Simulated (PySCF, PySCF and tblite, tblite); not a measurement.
# C₇H₁₀O: telling isomers apart by computed NMR

Can the signals of one isomer of C₇H₁₀O be assigned among several candidates?

Computed with tblite 0.8.0 (tight binding) and PySCF 2.14.0 (DFT, with response routines of our own); each step states its level. Atoms count from 0 throughout.

## 1. The starting structure

18 atoms, charge 0, multiplicity 1; geometry from: MMFF94s geometry. This is the first candidate.

Bonds of the start (Å): C0–C1 1.31, C0–H8 1.08, C0–H9 1.07, C1–C2 1.28, C2–C3 1.44, C2–H10 1.09, C3–C4 1.34, C3–H11 1.10, C4–C5 1.50, C4–O6 1.39, C5–H12 1.10, C5–H13 1.09, C5–H14 1.09, C7–H15 1.10, C7–H16 1.09, C7–H17 1.09, O6–C7 1.42.

## 2. GFN2-xTB relaxation, isomer A, conformer 1

The job: settings as JSON, then the geometry in Å.

```
{"job": {"xc": "GFN2-xTB", "basis": "xTB", "kind": "relax"}, "charge": 0, "multiplicity": 1}
C      4.029600     0.107300     0.493500
C      2.778000     0.302900     0.142700
C      1.553100     0.486000    -0.188700
C      0.530800    -0.507500     0.024400
C     -0.768700    -0.373000    -0.274100
C     -1.765300    -1.480800    -0.077200
O     -1.217300     0.781100    -0.915400
C     -2.347800     1.363700    -0.272700
H      4.375500     0.389100     1.481700
H      4.720500    -0.331200    -0.198000
H      1.255200     1.422000    -0.667500
H      0.866000    -1.445800     0.492300
H     -1.274700    -2.423100     0.194300
H     -2.449600    -1.234900     0.732800
H     -2.338800    -1.641500    -0.988500
H     -3.256500     0.768400    -0.459800
H     -2.505000     2.357500    -0.701600
H     -2.193800     1.465900     0.800700
```

Command:

```console
$ OMP_NUM_THREADS=1 python ens_run.py task.json out
```

One launch serves the whole session.

Log:

```text
step      E/eV     max force
  0    -654.43935    2.879
  1    -654.39438    5.127
  2    -654.50036    0.298
  3    -654.50611    0.222
  4    -654.51286    0.220
  5    -654.51619    0.158
  6    -654.51863    0.183
  7    -654.52115    0.136
  8    -654.52278    0.101
  9    -654.52397    0.086
 10    -654.52518    0.099
 11    -654.52669    0.119
 12    -654.52859    0.153
 13    -654.53109    0.184
 14    -654.53412    0.176
 15    -654.53698    0.118
 16    -654.53907    0.109
 17    -654.54062    0.090
 18    -654.54183    0.089
 19    -654.54306    0.089
 20    -654.54436    0.073
 21    -654.54552    0.071
 22    -654.54651    0.066
 23    -654.54760    0.083
 24    -654.54899    0.097
 25    -654.55036    0.079
 26    -654.55139    0.061
 27    -654.55219    0.064
 28    -654.55308    0.079
 29    -654.55422    0.089
 30    -654.55540    0.076
 31    -654.55640    0.085
 32    -654.55726    0.078
 33    -654.55814    0.063
 34    -654.55892    0.067
 35    -654.55940    0.057
 36    -654.55973    0.042
 37    -654.56002    0.042
 38    -654.56049    0.045
 39    -654.56094    0.046
 40    -654.56142    0.044
 41    -654.56187    0.055
 42    -654.56240    0.058
 43    -654.56299    0.058
 44    -654.56362    0.065
 45    -654.56425    0.066
 46    -654.56496    0.073
 47    -654.56587    0.083
 48    -654.56704    0.087
 49    -654.56830    0.070
 50    -654.56948    0.086
 51    -654.57056    0.097
 52    -654.57173    0.095
 53    -654.57288    0.134
 54    -654.57337    0.168
 55    -654.57533    0.080
 56    -654.57646    0.069
 57    -654.57760    0.095
 58    -654.57864    0.082
 59    -654.57970    0.090
 60    -654.58071    0.072
 61    -654.58127    0.054
 62    -654.58179    0.045
 63    -654.58218    0.046
 64    -654.58263    0.059
 65    -654.58309    0.111
 66    -654.58367    0.061
 67    -654.58424    0.055
 68    -654.58471    0.055
 69    -654.58503    0.039
 70    -654.58503    0.039
 71    -654.58516    0.032
 72    -654.58541    0.028
 73    -654.58545    0.057
 74    -654.58551    0.032
 75    -654.58557    0.020
 76    -654.58562    0.022
 77    -654.58572    0.020
 78    -654.58579    0.018
 79    -654.58584    0.017
 80    -654.58589    0.017
 81    -654.58595    0.020
 82    -654.58602    0.019
 83    -654.58608    0.018
 84    -654.58614    0.018
 85    -654.58620    0.021
 86    -654.58628    0.021
 87    -654.58636    0.024
 88    -654.58645    0.023
 89    -654.58655    0.022
 90    -654.58665    0.024
 91    -654.58677    0.028
 92    -654.58690    0.026
 93    -654.58700    0.021
 94    -654.58708    0.018
 95    -654.58713    0.016
 96    -654.58718    0.019
 97    -654.58722    0.016
 98    -654.58726    0.014
 99    -654.58729    0.012
100    -654.58732    0.015
101    -654.58735    0.015
102    -654.58738    0.014
103    -654.58740    0.016
104    -654.58743    0.018
105    -654.58746    0.018
106    -654.58750    0.020
107    -654.58755    0.022
108    -654.58760    0.019
109    -654.58764    0.018
110    -654.58769    0.014
111    -654.58772    0.017
112    -654.58776    0.016
113    -654.58780    0.013
114    -654.58783    0.014
115    -654.58787    0.014
116    -654.58791    0.018
117    -654.58794    0.017
118    -654.58799    0.018
119    -654.58803    0.014
120    -654.58806    0.013
121    -654.58810    0.013
122    -654.58814    0.017
123    -654.58818    0.019
124    -654.58822    0.013
125    -654.58825    0.012
126    -654.58827    0.009
127    -654.58828    0.008
128    -654.58829    0.006
129    -654.58829    0.006
130    -654.58830    0.007
131    -654.58830    0.008
132    -654.58831    0.009
133    -654.58832    0.008
134    -654.58833    0.008
135    -654.58834    0.007
136    -654.58835    0.007
137    -654.58836    0.008
138    -654.58836    0.018
139    -654.58837    0.006
140    -654.58837    0.008
141    -654.58838    0.011
142    -654.58839    0.009
143    -654.58841    0.011
144    -654.58843    0.008
145    -654.58844    0.007
146    -654.58845    0.005
147    -654.58845    0.005
148    -654.58845    0.005
149    -654.58846    0.005
150    -654.58846    0.004
151    -654.58847    0.006
152    -654.58848    0.008
153    -654.58850    0.009
154    -654.58851    0.009
155    -654.58852    0.009
156    -654.58853    0.007
157    -654.58853    0.008
158    -654.58854    0.007
159    -654.58855    0.005
160    -654.58855    0.004
161    -654.58855    0.004
```

Gain 0.149 eV; displacement 0.41 Å root mean square.

GFN2-xTB relaxation, isomer A, conformer 2:

The job: settings as JSON, then the geometry in Å.

```
{"job": {"xc": "GFN2-xTB", "basis": "xTB", "kind": "relax"}, "charge": 0, "multiplicity": 1}
C      2.745100     1.212700    -0.524200
C      2.140800     0.073200    -0.678900
C      1.571900    -1.088000    -0.806600
C      0.211600    -1.393900    -0.403100
C     -0.647200    -0.673600     0.349800
C     -2.003600    -1.196500     0.732800
O     -0.292300     0.549400     0.888700
C     -1.019700     1.625000     0.312500
H      2.547800     1.815600     0.357200
H      3.419300     1.585200    -1.269500
H      2.114600    -1.890700    -1.285700
H     -0.119900    -2.385200    -0.735300
H     -2.116300    -2.258000     0.510100
H     -2.147100    -1.079800     1.810700
H     -2.793500    -0.644100     0.212400
H     -2.073500     1.602700     0.645600
H     -0.964000     1.599800    -0.782200
H     -0.582600     2.552600     0.654100
```

Log:

```text
step      E/eV     max force
  0    -653.49234    1.138
  1    -653.56133    1.609
  2    -653.66301    0.993
  3    -653.81578    1.043
  4    -654.00781    0.989
  5    -654.07501    0.974
  6    -654.19156    0.813
  7    -654.23331    0.611
  8    -654.27402    0.513
  9    -654.30307    0.499
 10    -654.32461    0.430
 11    -654.33776    0.299
 12    -654.34772    0.224
 13    -654.35475    0.219
 14    -654.36060    0.173
 15    -654.36654    0.179
 16    -654.37280    0.204
 17    -654.38044    0.249
 18    -654.38847    0.270
 19    -654.39675    0.258
 20    -654.40505    0.298
 21    -654.41335    0.286
 22    -654.42071    0.241
 23    -654.42664    0.221
 24    -654.43212    0.222
 25    -654.43737    0.206
 26    -654.44200    0.186
 27    -654.44593    0.145
 28    -654.44861    0.129
 29    -654.45034    0.145
 30    -654.45303    0.141
 31    -654.45551    0.122
 32    -654.45752    0.127
 33    -654.45915    0.110
 34    -654.46084    0.112
 35    -654.46254    0.098
 36    -654.46403    0.089
 37    -654.46492    0.062
 38    -654.46554    0.069
 39    -654.46625    0.071
 40    -654.46723    0.074
 41    -654.46838    0.079
 42    -654.46942    0.072
 43    -654.47022    0.082
 44    -654.47096    0.081
 45    -654.47184    0.077
 46    -654.47282    0.070
 47    -654.47379    0.072
 48    -654.47480    0.083
 49    -654.47608    0.090
 50    -654.47791    0.113
 51    -654.48030    0.122
 52    -654.48276    0.107
 53    -654.48477    0.093
 54    -654.48665    0.119
 55    -654.48931    0.147
 56    -654.49328    0.223
 57    -654.49392    0.380
 58    -654.50091    0.151
 59    -654.50339    0.083
 60    -654.50574    0.076
 61    -654.50678    0.078
 62    -654.50871    0.078
 63    -654.50958    0.076
 64    -654.51055    0.181
 65    -654.51151    0.113
 66    -654.51243    0.072
 67    -654.51333    0.069
 68    -654.51377    0.076
 69    -654.51472    0.094
 70    -654.51621    0.087
 71    -654.51778    0.087
 72    -654.51884    0.102
 73    -654.52040    0.115
 74    -654.52224    0.116
 75    -654.52347    0.108
 76    -654.52445    0.054
 77    -654.52512    0.053
 78    -654.52610    0.055
 79    -654.52676    0.056
 80    -654.52735    0.047
 81    -654.52780    0.046
 82    -654.52834    0.049
 83    -654.52891    0.053
 84    -654.52942    0.058
 85    -654.52982    0.064
 86    -654.53026    0.059
 87    -654.53107    0.059
 88    -654.53189    0.066
 89    -654.53278    0.066
 90    -654.53332    0.048
 91    -654.53365    0.036
 92    -654.53365    0.036
 93    -654.53374    0.031
 94    -654.53395    0.025
 95    -654.53402    0.025
 96    -654.53410    0.036
 97    -654.53414    0.044
 98    -654.53419    0.018
 99    -654.53428    0.038
100    -654.53434    0.037
101    -654.53443    0.026
102    -654.53452    0.027
103    -654.53464    0.033
104    -654.53477    0.038
105    -654.53489    0.032
106    -654.53498    0.029
107    -654.53504    0.021
108    -654.53510    0.023
109    -654.53515    0.018
110    -654.53520    0.018
111    -654.53526    0.017
112    -654.53532    0.022
113    -654.53541    0.027
114    -654.53551    0.031
115    -654.53562    0.026
116    -654.53572    0.028
117    -654.53583    0.028
118    -654.53594    0.032
119    -654.53605    0.027
120    -654.53614    0.023
121    -654.53621    0.021
122    -654.53628    0.023
123    -654.53637    0.027
124    -654.53646    0.020
125    -654.53651    0.017
126    -654.53655    0.014
127    -654.53659    0.015
128    -654.53662    0.013
129    -654.53666    0.018
130    -654.53669    0.015
131    -654.53671    0.015
132    -654.53674    0.016
133    -654.53677    0.014
134    -654.53680    0.015
135    -654.53683    0.012
136    -654.53685    0.010
137    -654.53687    0.011
138    -654.53689    0.014
139    -654.53692    0.018
140    -654.53697    0.017
141    -654.53702    0.018
142    -654.53707    0.018
143    -654.53713    0.020
144    -654.53719    0.023
145    -654.53724    0.018
146    -654.53727    0.012
147    -654.53731    0.015
148    -654.53735    0.016
149    -654.53739    0.018
150    -654.53743    0.017
151    -654.53748    0.015
152    -654.53753    0.019
153    -654.53760    0.026
154    -654.53769    0.029
155    -654.53777    0.024
156    -654.53783    0.022
157    -654.53789    0.027
158    -654.53796    0.025
159    -654.53801    0.014
160    -654.53803    0.007
161    -654.53804    0.006
162    -654.53804    0.008
163    -654.53806    0.014
164    -654.53807    0.012
165    -654.53808    0.011
166    -654.53809    0.009
167    -654.53811    0.010
168    -654.53813    0.014
169    -654.53816    0.013
170    -654.53818    0.011
171    -654.53819    0.010
172    -654.53820    0.010
173    -654.53822    0.011
174    -654.53823    0.009
175    -654.53824    0.008
176    -654.53825    0.005
177    -654.53825    0.005
178    -654.53826    0.005
179    -654.53826    0.004
```

The energy fell by 1.046 eV, and the atoms moved 0.54 Å (root mean square).

## 3. Shieldings, isomer A, conformer 1: PBE0/pcSseg-1 in water

The job: settings as JSON, then the geometry in Å.

```
{"job": {"xc": "PBE0", "basis": "pcSseg-1", "solvent": "water", "kind": "nmr", "pop": true}, "charge": 0, "multiplicity": 1}
C      4.141954     0.033852     0.309872
C      2.877469     0.264068     0.162718
C      1.600440     0.492521     0.014106
C      0.575470    -0.521795     0.126045
C     -0.734696    -0.281217    -0.041334
C     -1.764751    -1.362070     0.086258
O     -1.129198     0.997557    -0.347633
C     -2.497161     1.288079    -0.460003
H      4.628749     0.106618     1.271104
H      4.775330    -0.235331    -0.522370
H      1.255001     1.493907    -0.206834
H      0.897963    -1.525076     0.355856
H     -1.277204    -2.300552     0.330611
H     -2.482846    -1.130109     0.873031
H     -2.314285    -1.490696    -0.846700
H     -2.979099     0.708990    -1.254011
H     -2.550738     2.346434    -0.713246
H     -3.031158     1.121137     0.481294
```

Log:

```text
coarse grid: 14888 points
cycle   1  E = -347.3217048172  dE =  1.097e+00  |g| = 5.533e-01  |ddm| = 4.030e+00
cycle   2  E = -347.3014678103  dE =  2.024e-02  |g| = 6.709e-01  |ddm| = 1.009e+00
cycle   3  E = -347.3860069776  dE = -8.454e-02  |g| = 1.029e-01  |ddm| = 5.839e-01
cycle   4  E = -347.3880014781  dE = -1.995e-03  |g| = 2.560e-02  |ddm| = 8.533e-02
cycle   5  E = -347.3881367667  dE = -1.353e-04  |g| = 8.589e-03  |ddm| = 2.701e-02
cycle   6  E = -347.3881516630  dE = -1.490e-05  |g| = 3.094e-03  |ddm| = 8.557e-03
cycle   7  E = -347.3881538471  dE = -2.184e-06  |g| = 5.875e-04  |ddm| = 2.896e-03
final grid: 143384 points
cycle   8  E = -347.4484229409  dE = -4.940e-05  |g| = 1.176e-02  |ddm| = 4.811e-02
cycle   9  E = -347.4484019786  dE =  2.096e-05  |g| = 1.629e-02  |ddm| = 1.991e-02
cycle  10  E = -347.4484508625  dE = -4.888e-05  |g| = 2.009e-03  |ddm| = 1.238e-02
cycle  11  E = -347.4484516975  dE = -8.350e-07  |g| = 2.253e-04  |ddm| = 1.817e-03
cycle  12  E = -347.4484517027  dE = -5.172e-09  |g| = 1.732e-04  |ddm| = 3.647e-04
cycle  13  E = -347.4484517104  dE = -7.684e-09  |g| = 3.380e-05  |ddm| = 1.631e-04
cycle  14  E = -347.4484517106  dE = -2.523e-10  |g| = 9.151e-06  |ddm| = 2.992e-05
converged SCF energy = -347.4484517106

GIAO shielding tensors (ppm)
atom      isotropic    diamagn.    paramagn.     s11        s22        s33       span
  0 C      107.598     261.706    -154.108     19.669    132.603    170.523    150.855
  1 C      -36.075     263.622    -299.697    -68.616    -22.778    -16.831     51.785
  2 C       94.895     258.488    -163.593      9.125    106.811    168.750    159.624
  3 C       85.812     257.324    -171.512      0.266    119.752    137.418    137.152
  4 C       22.461     257.395    -234.933    -66.613     35.572     98.425    165.039
  5 C      167.685     250.638     -82.954    157.082    159.415    186.557     29.476
  6 O      223.231     403.293    -180.062     87.508    279.669    302.517    215.009
  7 C      131.281     243.213    -111.932    104.271    108.103    181.469     77.198
  8 H       26.407      29.078      -2.671     24.326     24.812     30.084      5.758
  9 H       26.408      28.985      -2.578     24.325     24.818     30.080      5.755
 10 H       25.168      32.191      -7.023     21.574     24.367     29.565      7.991
 11 H       26.674      35.047      -8.372     23.547     26.134     30.342      6.795
 12 H       29.716      30.791      -1.074     25.396     29.137     34.616      9.219
 13 H       29.324      29.546      -0.222     25.155     27.838     34.978      9.824
 14 H       29.319      29.482      -0.163     25.203     27.644     35.110      9.907
 15 H       27.644      28.455      -0.811     23.827     25.815     33.289      9.462
 16 H       27.595      28.044      -0.448     23.451     25.948     33.388      9.937
 17 H       27.701      28.614      -0.913     24.023     25.572     33.508      9.485
```

Wall time 24 s (1 thread of Arm Neoverse V2, shared host); peak memory 0.95 GiB.

In short: HOMO -5.79 eV, LUMO -0.23 eV; dipole 3.76 D.

## 4. Shieldings, isomer A, conformer 2: PBE0/pcSseg-1 in water

The job: settings as JSON, then the geometry in Å.

```
{"job": {"xc": "PBE0", "basis": "pcSseg-1", "solvent": "water", "kind": "nmr", "pop": false}, "charge": 0, "multiplicity": 1}
C      2.836969     1.131528    -0.580646
C      2.237567    -0.014410    -0.577640
C      1.696995    -1.204470    -0.597492
C      0.322354    -1.524476    -0.275071
C     -0.615017    -0.635196     0.092420
C     -2.021500    -1.045759     0.410041
O     -0.254478     0.680596     0.185077
C     -1.226333     1.643468     0.497715
H      3.326861     1.522205     0.298554
H      2.853629     1.765363    -1.454561
H      2.320648    -2.045120    -0.880263
H      0.044800    -2.564497    -0.339723
H     -2.127918    -2.117864     0.277604
H     -2.276136    -0.798610     1.441105
H     -2.734288    -0.543493    -0.244160
H     -1.685689     1.466451     1.475630
H     -2.011854     1.696256    -0.263723
H     -0.695372     2.594344     0.523476
```

Log:

```text
coarse grid: 14888 points
cycle   1  E = -347.3155232699  dE =  1.110e+00  |g| = 5.581e-01  |ddm| = 3.981e+00
cycle   2  E = -347.2936066790  dE =  2.192e-02  |g| = 6.800e-01  |ddm| = 1.159e+00
cycle   3  E = -347.3811662468  dE = -8.756e-02  |g| = 1.102e-01  |ddm| = 6.969e-01
cycle   4  E = -347.3834211551  dE = -2.255e-03  |g| = 2.750e-02  |ddm| = 9.436e-02
cycle   5  E = -347.3835700308  dE = -1.489e-04  |g| = 1.019e-02  |ddm| = 2.908e-02
cycle   6  E = -347.3835922047  dE = -2.217e-05  |g| = 3.215e-03  |ddm| = 1.093e-02
cycle   7  E = -347.3835946059  dE = -2.401e-06  |g| = 6.087e-04  |ddm| = 2.927e-03
final grid: 143384 points
cycle   8  E = -347.4439812740  dE = -4.463e-05  |g| = 1.146e-02  |ddm| = 4.705e-02
cycle   9  E = -347.4439614006  dE =  1.987e-05  |g| = 1.588e-02  |ddm| = 1.989e-02
cycle  10  E = -347.4440078919  dE = -4.649e-05  |g| = 2.042e-03  |ddm| = 1.273e-02
cycle  11  E = -347.4440087628  dE = -8.709e-07  |g| = 1.994e-04  |ddm| = 1.985e-03
cycle  12  E = -347.4440087663  dE = -3.485e-09  |g| = 1.586e-04  |ddm| = 3.025e-04
cycle  13  E = -347.4440087726  dE = -6.321e-09  |g| = 2.607e-05  |ddm| = 1.395e-04
cycle  14  E = -347.4440087728  dE = -1.463e-10  |g| = 8.418e-06  |ddm| = 2.465e-05
converged SCF energy = -347.4440087728

GIAO shielding tensors (ppm)
atom      isotropic    diamagn.    paramagn.     s11        s22        s33       span
  0 C      109.357     264.114    -154.757     22.927    134.203    170.942    148.016
  1 C      -41.179     264.590    -305.769    -70.441    -36.075    -17.021     53.420
  2 C       96.077     254.238    -158.161     10.324    115.032    162.874    152.550
  3 C       91.753     257.453    -165.700      8.703    119.786    146.770    138.067
  4 C       18.313     255.043    -236.730    -73.554     33.989     94.504    168.059
  5 C      167.096     250.850     -83.754    155.692    159.558    186.037     30.345
  6 O      201.358     406.429    -205.071     61.218    241.360    301.496    240.278
  7 C      132.274     246.075    -113.801    104.429    111.306    181.089     76.660
  8 H       26.549      30.992      -4.443     24.533     25.016     30.097      5.564
  9 H       26.556      31.106      -4.550     24.534     25.057     30.077      5.544
 10 H       25.838      28.730      -2.892     22.508     26.800     28.206      5.699
 11 H       27.112      33.738      -6.626     23.539     28.207     29.589      6.050
 12 H       29.748      30.050      -0.302     25.600     29.022     34.621      9.021
 13 H       29.342      29.773      -0.432     25.211     27.736     35.079      9.868
 14 H       29.352      29.810      -0.457     25.143     27.991     34.924      9.781
 15 H       27.714      30.328      -2.613     23.828     25.890     33.426      9.598
 16 H       27.778      30.421      -2.643     24.055     25.596     33.684      9.630
 17 H       27.605      30.599      -2.994     23.293     26.445     33.076      9.784
```

Run time: 22 s. Hardware: 1 thread of Arm Neoverse V2, shared host; peak memory 1 GiB.

Key values: HOMO -5.77 eV, LUMO -0.29 eV; dipole 3.73 D.

[end of part 1 of 4]
